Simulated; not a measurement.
# K: structure types compared, part 2 of 3

2 trial structures of K are relaxed, then compared.

DFT PBEsol, scalar-relativistic, plane waves, PAW. The steps go on from the part before.

**4. The relaxation (candidate A)**

File input.yaml:

```yaml
crystal:
  lattice:
    - [3.6817617392, 2.1256661312, 1.4520511413]
    - [-3.6817617392, 2.1256661312, 1.4520511413]
    - [0.0, -4.2513322624, 1.4520511413]
  atoms:
    - { symbol: K, position: [0.5, 0.5, 0.5] }
basis:
  ecutwfc: 420
kpoints:
  mp_grid: { grid: [15, 15, 15] }
hamiltonian:
  xc: pbesol
scf:
  occupations: { method: gaussian, width: 0.1 }
output:
  forces: true
  stress: true
  eigenvalues: true
relax:
  adjacent_minimum: "off"
  f_tol: 0.01
  max_steps: 80
  cell: { stress_tol: 0.05 }
```

Output:

```text
Warning: RAYON_NUM_THREADS=1 ignored (pool sized by the plan → 1); use --threads N
Engine: dft, aarch64-unknown-linux-gnu
Pseudopotentials: kind: paw
Pseudopotential: K, paw, valence charge 9, recommended cutoff 420 eV (normal), K.paw
Functional definition: PBEsol
  exchange = pbesol_x
  correlation = pbesol_c
Crystal: 1 atoms, lattice volume = 68.184 Å³
Basis set: ecut = 420 eV, 1361 PW (Γ), exchange–correlation on 64×64×64 points (8 copies of the dense FFT grid, shifted against one another)
Bands: 9, of which v1, the nominal top of the filled ones, is band 5 counted from 1 (4 counted from 0)
Symmetry: 12 space group operations
Space group: R-3m (ITA 166), of the structure as read, at distance tolerance 4.1e-5 Å
k-points: 344 of 3375
Non-local potential: K, projectors of the file, l = 0: 3, l = 1: 2, l = 2: 2
PAW form: soft (Blöchl's): semilocal exchange-correlation on the pseudo side does not see the compensation charge
PAW frozen core: K, regenerated for the run's functional, and the local potential with it (the file was generated under x = pbe(κ = 0.804, μ = 0.2195149727645171), c = pbe(β = 0.06672455060314922))
PAW one-centre angular grid: K, 110 points (default); XC on 64 Gauss nodes
Initial density: superposition of atomic densities (neutral atoms: chi_scale 0, normalization atom), corrected by the library's trained network
Initial wavefunctions: pseudopotential atomic-orbital guess
Functional: x = pbesol(κ = 0.804, μ = 0.12345679012345678), c = pbesol(β = 0.046)
SCF iter   1: F=—  HF=-1516.027742 eV  |F-HF|=—  |Δ(HF+E_count)|=         —  Δρ=1.29e-3  dr2=6.57e-4  ethr=1.77e-3  ⟨swp⟩=5.1  Hψ=22663  notcnv=0
preconditioner: auto → Kerker (q_TF=auto, 1.947 Å⁻¹)  [metal: Δε(μ)=0.011 eV  Ē_g=4.197 eV  σ=0.100 eV  W_gap=0.06  n_scr=12 (ndim 8)  ℏωp=4.5 eV  f_vac=0.000  D(μ)=0.84/eV (n_scr^D=0)]
SCF iter   2: F=—  HF=-1516.027309 eV  |F-HF|=—  |Δ(HF+E_count)|=   4.33e-4  Δρ=5.42e-4  dr2=8.37e-5  ethr=7.30e-6  ⟨swp⟩=2.0  Hψ=7004  notcnv=0
SCF iter   3: F=—  HF=-1516.027294 eV  |F-HF|=—  |Δ(HF+E_count)|=   1.51e-5  Δρ=1.58e-4  dr2=1.19e-5  ethr=9.30e-7  ⟨swp⟩=1.9  Hψ=3930  notcnv=0
SCF iter   4: F=—  HF=-1516.027292 eV  |F-HF|=—  |Δ(HF+E_count)|=   1.75e-6  Δρ=3.40e-5  dr2=7.01e-7  ethr=1.33e-7  ⟨swp⟩=2.5  Hψ=4378  notcnv=0
iter 5 did not close the SCF: its close was put off for the readings that it lacked (scf_convergence_deferred on its scf_iter line)
SCF iter   5: F=-1516.027293 eV  HF=-1516.027293 eV  |F-HF|=1.11e-8  |Δ(HF+E_count)|=   4.44e-7  Δρ=3.96e-6  dr2=1.34e-8  ethr=7.79e-9  ⟨swp⟩=1.5  Hψ=3191  notcnv=0
SCF iter   6: F=-1516.027293 eV  HF=-1516.027293 eV  |F-HF|=8.44e-10  |Δ(HF+E_count)|=   1.21e-8  Δρ=1.19e-6  dr2=1.93e-9  ethr=1.48e-10  ⟨swp⟩=2.1  Hψ=11394  notcnv=0
SCF 1 converged in 6 iterations: F = -1516.027293 eV  dr2 = 1.93e-9
relax step   1: F+E_penalty+E_count = -1516.02729261 eV  Δ(F+E_penalty+E_count) = +0.000e0 eV  max|allowed force component| = 0.000e0 eV/Å  Δτ_max = 0.0000 Å  P = +0.158 GPa  Ω = 68.184 Å³  (6 SCF iters, dr2 threshold 1.00e-7 eV, accepted)
Crystal: 1 atoms, lattice volume = 68.502 Å³
Initial density: handed on by an earlier stage of this run
Initial wavefunctions: those handed on with the density
iter 1 solved again at ethr=1.38e-7 eV; its pass at ethr=3.10e-3 eV (dr2=1.24e-5 eV) is discarded
SCF iter   1: F=—  HF=-1516.027755 eV  |F-HF|=—  |Δ(HF+E_count)|=         —  Δρ=2.28e-5  dr2=7.19e-7  ethr=1.38e-7  ⟨swp⟩=3.1  Hψ=26704  notcnv=0
preconditioner: auto → Kerker (q_TF=auto, 1.945 Å⁻¹)  [metal: Δε(μ)=0.004 eV  Ē_g=4.179 eV  σ=0.100 eV  W_gap=0.03  n_scr=12 (ndim 8)  ℏωp=4.5 eV  f_vac=0.000  D(μ)=0.85/eV (n_scr^D=0)]
SCF iter   2: F=—  HF=-1516.027755 eV  |F-HF|=—  |Δ(HF+E_count)|=   5.53e-8  Δρ=1.46e-5  dr2=3.35e-7  ethr=7.98e-9  ⟨swp⟩=1.1  Hψ=3183  notcnv=0
SCF iter   3: F=-1516.027755 eV  HF=-1516.027755 eV  |F-HF|=7.36e-10  |Δ(HF+E_count)|=   1.27e-7  Δρ=4.05e-6  dr2=2.53e-8  ethr=1.11e-9  ⟨swp⟩=2.6  Hψ=10681  notcnv=0
SCF 2 converged in 3 iterations: F = -1516.027755 eV  dr2 = 2.53e-8
relax step   2: F+E_penalty+E_count = -1516.02775532 eV  Δ(F+E_penalty+E_count) = -4.627e-4 eV  max|allowed force component| = 0.000e0 eV/Å  Δτ_max = 0.0000 Å  P = +0.138 GPa  Ω = 68.502 Å³  energy of the carried Pulay correction = -3.536e-7 eV  (3 SCF iters, dr2 threshold 1.00e-7 eV, accepted)
Crystal: 1 atoms, lattice volume = 70.867 Å³
Basis set: ecut = 420 eV, 1421 PW (Γ), exchange–correlation on 64×64×64 points (8 copies of the dense FFT grid, shifted against one another)
iter 1 solved again at ethr=3.36e-7 eV; its pass at ethr=3.10e-3 eV (dr2=3.02e-5 eV) is discarded
SCF iter   1: F=—  HF=-1516.029518 eV  |F-HF|=—  |Δ(HF+E_count)|=         —  Δρ=1.62e-4  dr2=3.88e-5  ethr=3.36e-7  ⟨swp⟩=2.9  Hψ=28656  notcnv=0
preconditioner: auto → Kerker (q_TF=auto, 1.934 Å⁻¹)  [metal: Δε(μ)=0.029 eV  Ē_g=4.111 eV  σ=0.100 eV  W_gap=0.16  n_scr=12 (ndim 8)  ℏωp=4.4 eV  f_vac=0.000  D(μ)=0.88/eV (n_scr^D=0)]
SCF iter   2: F=—  HF=-1516.029508 eV  |F-HF|=—  |Δ(HF+E_count)|=   1.03e-5  Δρ=1.05e-4  dr2=1.84e-5  ethr=3.36e-7  ⟨swp⟩=1.0  Hψ=3112  notcnv=0
SCF iter   3: F=—  HF=-1516.029502 eV  |F-HF|=—  |Δ(HF+E_count)|=   5.74e-6  Δρ=2.93e-5  dr2=1.49e-6  ethr=2.05e-7  ⟨swp⟩=2.0  Hψ=4300  notcnv=0
SCF iter   4: F=-1516.029502 eV  HF=-1516.029502 eV  |F-HF|=1.85e-8  |Δ(HF+E_count)|=   1.44e-7  Δρ=9.28e-6  dr2=8.07e-8  ethr=1.11e-9  ⟨swp⟩=3.0  Hψ=11065  notcnv=0
SCF 3 converged in 4 iterations: F = -1516.029502 eV  dr2 = 8.07e-8
relax step   3: F+E_penalty+E_count = -1516.02950196 eV  Δ(F+E_penalty+E_count) = -1.747e-3 eV  max|allowed force component| = 0.000e0 eV/Å  Δτ_max = 0.0000 Å  P = +0.001 GPa  Ω = 70.867 Å³  energy of the carried Pulay correction = -2.939e-6 eV  (4 SCF iters, dr2 threshold 1.00e-7 eV, accepted)
Crystal: 1 atoms, lattice volume = 71.086 Å³
iter 1 solved again at ethr=1.77e-7 eV; its pass at ethr=3.10e-3 eV (dr2=1.59e-5 eV) is discarded
SCF iter   1: F=—  HF=-1516.029533 eV  |F-HF|=—  |Δ(HF+E_count)|=         —  Δρ=1.58e-5  dr2=4.82e-7  ethr=1.77e-7  ⟨swp⟩=2.6  Hψ=25866  notcnv=0
preconditioner: auto → Kerker (q_TF=auto, 1.933 Å⁻¹)  [metal: Δε(μ)=0.020 eV  Ē_g=4.108 eV  σ=0.100 eV  W_gap=0.11  n_scr=12 (ndim 8)  ℏωp=4.4 eV  f_vac=0.000  D(μ)=0.88/eV (n_scr^D=0)]
SCF iter   2: F=—  HF=-1516.029533 eV  |F-HF|=—  |Δ(HF+E_count)|=   4.07e-7  Δρ=1.19e-5  dr2=2.87e-7  ethr=5.36e-9  ⟨swp⟩=1.6  Hψ=3686  notcnv=0
SCF iter   3: F=—  HF=-1516.029533 eV  |F-HF|=—  |Δ(HF+E_count)|=   4.95e-8  Δρ=3.22e-6  dr2=5.23e-9  ethr=3.19e-9  ⟨swp⟩=2.4  Hψ=4456  notcnv=0
SCF iter   4: F=—  HF=-1516.029533 eV  |F-HF|=—  |Δ(HF+E_count)|=   3.24e-9  Δρ=5.27e-7  dr2=3.71e-10  ethr=5.81e-11  ⟨swp⟩=1.5  Hψ=3798  notcnv=0
SCF iter   5: F=—  HF=-1516.029533 eV  |F-HF|=—  |Δ(HF+E_count)|=  3.16e-11  Δρ=2.04e-7  dr2=8.63e-11  ethr=4.12e-12  ⟨swp⟩=1.0  Hψ=3096  notcnv=0
SCF iter   6: F=-1516.029533 eV  HF=-1516.029533 eV  |F-HF|=1.82e-12  |Δ(HF+E_count)|=  5.46e-12  Δρ=6.45e-8  dr2=3.08e-12  ethr=1.00e-12  ⟨swp⟩=3.4  Hψ=11931  notcnv=0
SCF 4 converged in 6 iterations: F = -1516.029533 eV  dr2 = 3.08e-12
relax step   4: F+E_penalty+E_count = -1516.02953348 eV  Δ(F+E_penalty+E_count) = -3.152e-5 eV  max|allowed force component| = 0.000e0 eV/Å  Δτ_max = 0.0000 Å  P = -0.010 GPa  Ω = 71.086 Å³  energy of the carried Pulay correction = -3.179e-6 eV  (6 SCF iters, accepted)
Initial wavefunctions: pseudopotential atomic-orbital guess (no wavefunctions were taken with the density)
iter 1 solved again at ethr=2.05e-7 eV; its pass at ethr=3.10e-3 eV (dr2=1.84e-5 eV) is discarded
SCF iter   1: F=—  HF=-1516.029540 eV  |F-HF|=—  |Δ(HF+E_count)|=         —  Δρ=7.86e-6  dr2=2.96e-9  ethr=2.05e-7  ⟨swp⟩=3.3  Hψ=32309  notcnv=0
eigensolver tolerance schedule: the retry pair's looser diagonalisation over-reported the residual by 6225.23 of it (diagonalisation noise at 0.70 of the residual, at the tolerance the schedule requests for it); recorded, not acted on — ethr = c·dr2/N_el stays at c = 1.0e-1
SCF iter   2: F=—  HF=-1516.029540 eV  |F-HF|=—  |Δ(HF+E_count)|=   4.31e-9  Δρ=3.82e-6  dr2=6.12e-10  ethr=3.29e-11  ⟨swp⟩=2.5  Hψ=4864  notcnv=0
SCF iter   3: F=-1516.029539 eV  HF=-1516.029539 eV  |F-HF|=5.85e-10  |Δ(HF+E_count)|=   1.65e-7  Δρ=3.01e-7  dr2=6.85e-12  ethr=1.00e-12  ⟨swp⟩=4.3  Hψ=14652  notcnv=0
SCF 5 converged in 3 iterations: F = -1516.029539 eV  dr2 = 6.85e-12
relax step   5: F+E_penalty+E_count = -1516.02953935 eV  Δ(F+E_penalty+E_count) = -5.871e-6 eV  max|allowed force component| = 0.000e0 eV/Å  Δτ_max = 0.0000 Å  P = -0.010 GPa  Ω = 71.086 Å³  stress off target by 2.00e-2 GPa  SCF on the basis re-selected at this cell (its energy is not comparable with the rows above)  (3 SCF iters)
basis re-selected at this cell: Δ(F+E_penalty+E_count) = -5.871e-6 eV, ΔP = +0.000 GPa vs the last step (what re-selecting the basis moved, of the pressure what is left beyond the Pulay correction that the steps carried, after the strain that the cell walked since its last selection, with what the two solves' SCF thresholds leave and, on support functions, any second-order correction that the steps lacked; it is no measure of the basis error at this ecutwfc). This SCF's stress stands 2.00e-2 GPa from its target on what of the cell is left free (relax.cell.stress_tol is 5.00e-2 GPa) and its largest allowed force component is 0.00e0 eV/Å (relax.f_tol is 1.00e-2 eV/Å): within both
SCF converged after 3 iterations
Free energy (F): -1516.029539 eV
Harris-Foulkes:  -1516.029539 eV  (|F-HF|=5.85e-10)
Internal energy: -1516.025144 eV  (E = F + TS)
E sigma→0 (E₀):  -1516.027342 eV
Entropy (-TS):   -0.004395 eV (-4.395 meV/atom)
Fermi energy:    1.864004 eV
--- Per-component energies (eV) ---
  E_band       = -141.189868
  E_kinetic    = 251.958599
  E_local      = -747.084053  (includes V_loc(G=0)·N_el)
  E_nonlocal   = 13.825155
  E_hartree    = 265.610295
  E_xc         = -131.989584
  E_vxc        = -161.692056  (∫ρ·V_xc dr)
  E_paw        = -761.814323  (= ΣΔE_a)
  E_vpaw       = -29.418135  (= ΣTr[D̂ρ^β])
  E_aug_tail   = -0.000003  (compensation charges beyond the density's cutoff)
  E_ewald      = -406.639114
  E_core_change = 0.107885  (= ΣΔE_core)
  E_smearing   = -0.004395  (= −TS)
  E_closure    = 0.000000  (closes the sum)
  Σ components = -1516.029539   (vs F -1516.029539, Δ=0.00e0)
--- Forces (eV/Å), atoms counted from 1 ---
  atom   1  K     -0.00000000     0.00000000    -0.00000000
  max |Σ_I F_I| component: 6.73e-29 eV/Å
--- Stress (GPa, compression-positive) ---
       -0.020003       0.000000       0.000000
       -0.000000      -0.020003      -0.000000
        0.000000      -0.000000       0.009726
  P = ⅓ Tr σ = -0.0101 GPa (-0.101 kbar)
--- Band table (eV; the first three rows and the last of 344) ---
  k-point 0: bands = ["-30.1203", "-13.6304", "-13.6304", "-13.6302", "-0.3554", "6.1535", "6.1791", "6.1791", "7.0999"]
  k-point 1: bands = ["-30.1201", "-13.6337", "-13.6315", "-13.6304", "-0.2982", "6.0959", "6.1032", "6.2092", "6.9799"]
  k-point 2: bands = ["-30.1195", "-13.6434", "-13.6347", "-13.6304", "-0.1284", "5.7944", "5.9107", "6.3441", "6.8452"]
  k-point 343: bands = ["-30.1116", "-13.6873", "-13.6849", "-13.6846", "3.4447", "3.5327", "5.3866", "5.3971", "5.3973"]
--- Relaxed structure (4 steps of the walk, 4 accepted, 1 SCFs on fresh bases) ---
  F+E_penalty+E_count = -1516.02953935 eV   max|allowed force component| = 0.000e0 eV/Å   (the final SCF, on the basis selected at the relaxed cell)
  cell:  # Å, volume = 71.0864 Å³
    - [3.6976848032551657, 2.1348593165377583, 1.500846828627508]
    - [-3.6976848032551657, 2.1348593165377583, 1.500846828627508]
    - [4.12024838879592e-18, -4.269718633075517, 1.5008468286275078]
  atoms:
    - { symbol: K, position: [0.5000000000000001, 0.5000000000000001, 0.5000000000000001] }
```

Wall time 69 s (1 thread of an Arm CPU, shared host); peak memory 0.51 GiB.

Step by step:

| step | E - E(step 1) (eV/cell) | largest force component (eV/Å) | pressure (GPa) | volume (Å³) |
| --- | --- | --- | --- | --- |
| 1 | 0.0000 | 0.0000 | 0.16 | 68.18 |
| 2 | -0.0005 | 0.0000 | 0.14 | 68.50 |
| 3 | -0.0022 | 0.0000 | 0.00 | 70.87 |
| 4 | -0.0022 | 0.0000 | -0.01 | 71.09 |
| 5 | -0.0022 | 0.0000 | -0.01 | 71.09 |

Step 1 is the start. Step 5 repeats the geometry before it on a plane-wave basis chosen anew for that cell, so its energy need not be comparable with the rows above.

Lengths and angles in the start's conventional setting:

|  | before | after | change |
| --- | --- | --- | --- |
| a (Å) | 7.364 | 7.395 | +0.4 % |
| b (Å) | 7.364 | 7.395 | +0.4 % |
| c (Å) | 4.356 | 4.503 | +3.4 % |
| volume (Å³/atom) | 68.18 | 71.09 | +4.3 % |
| shortest distance (Å) | 4.356 | 4.503 | +3.4 % |
| space group (0.01 Å) | R-3m | R-3m | same |

The run keeps the 12 symmetry operations of the start, so it could not have lowered the symmetry.

**5. Candidate B: iodine type (Cmce, No. 64)**

Symmetry: Cmce, No. 64, orthorhombic system. The conventional cell has a = 8.967 Å, b = 5.926 Å, c = 12.087 Å, α = 90.00°, β = 90.00°, γ = 90.00°. K (site symmetry m) has 1 K at 3.34 Å as nearest neighbours.

```
CELL_PARAMETERS angstrom
4.48332 -2.96313 0.00000
4.48332 2.96313 0.00000
0.00000 0.00000 12.08735
ATOMIC_POSITIONS crystal
K 0.85000 0.15000 0.11700
K 0.65000 0.35000 0.61700
K 0.15000 0.85000 0.88300
K 0.35000 0.65000 0.38300
```

**6. Quick check of gap, pressure and forces (candidate B)**

File input.yaml:

```yaml
crystal:
  lattice:
    - [4.4833177487, -2.9631300627, 0.0]
    - [4.4833177487, 2.9631300627, 0.0]
    - [0.0, 0.0, 12.0873459909]
  atoms:
    - { symbol: K, position: [0.85, 0.15, 0.117] }
    - { symbol: K, position: [0.65, 0.35, 0.617] }
    - { symbol: K, position: [0.15, 0.85, 0.883] }
    - { symbol: K, position: [0.35, 0.65, 0.383] }
basis:
  ecutwfc: 420
kpoints:
  mp_grid: { grid: [4, 4, 2] }
hamiltonian:
  xc: pbesol
scf:
  occupations: { method: gaussian, width: 0.1 }
  lower_state_search: "off"
output:
  forces: true
  stress: true
  eigenvalues: true
```

Output, shortened:

```text
Warning: RAYON_NUM_THREADS=1 ignored (pool sized by the plan → 1); use --threads N
[...]
Pseudopotentials: kind: paw
Pseudopotential: K, paw, valence charge 9, recommended cutoff 420 eV (normal), K.paw
Functional definition: PBEsol
[...]
Crystal: 4 atoms, lattice volume = 321.152 Å³
Basis set: ecut = 420 eV, 6231 PW (Γ), exchange–correlation on 72×72×162 points (8 copies of the dense FFT grid, shifted against one another)
[...]
  atom   1  K     -0.00000000     0.31934269     0.37618829
  atom   2  K      0.00000000    -0.31934269     0.37618829
  atom   3  K      0.00000000    -0.31934269    -0.37618829
  atom   4  K     -0.00000000     0.31934269    -0.37618829
[...]
--- Stress (GPa, compression-positive) ---
       -1.019128      -0.000000       0.000000
       -0.000000       0.031442       0.000000
        0.000000       0.000000       0.816645
  P = ⅓ Tr σ = -0.0570 GPa (-0.570 kbar)
--- Band table (eV; the first three rows and the last of 14) ---
[... band rows left out ...]
[...]
```

Run time: 7.8 s. Hardware: 1 thread of an Arm CPU, shared host; peak memory 0.42 GiB.

Read-out: pressure -0.1 GPa, largest force 0.49 eV/Å, gap on this mesh none (metal). By this gap the next run takes a mesh of 10×10×4.

(Part 2 of 3 ends here.)
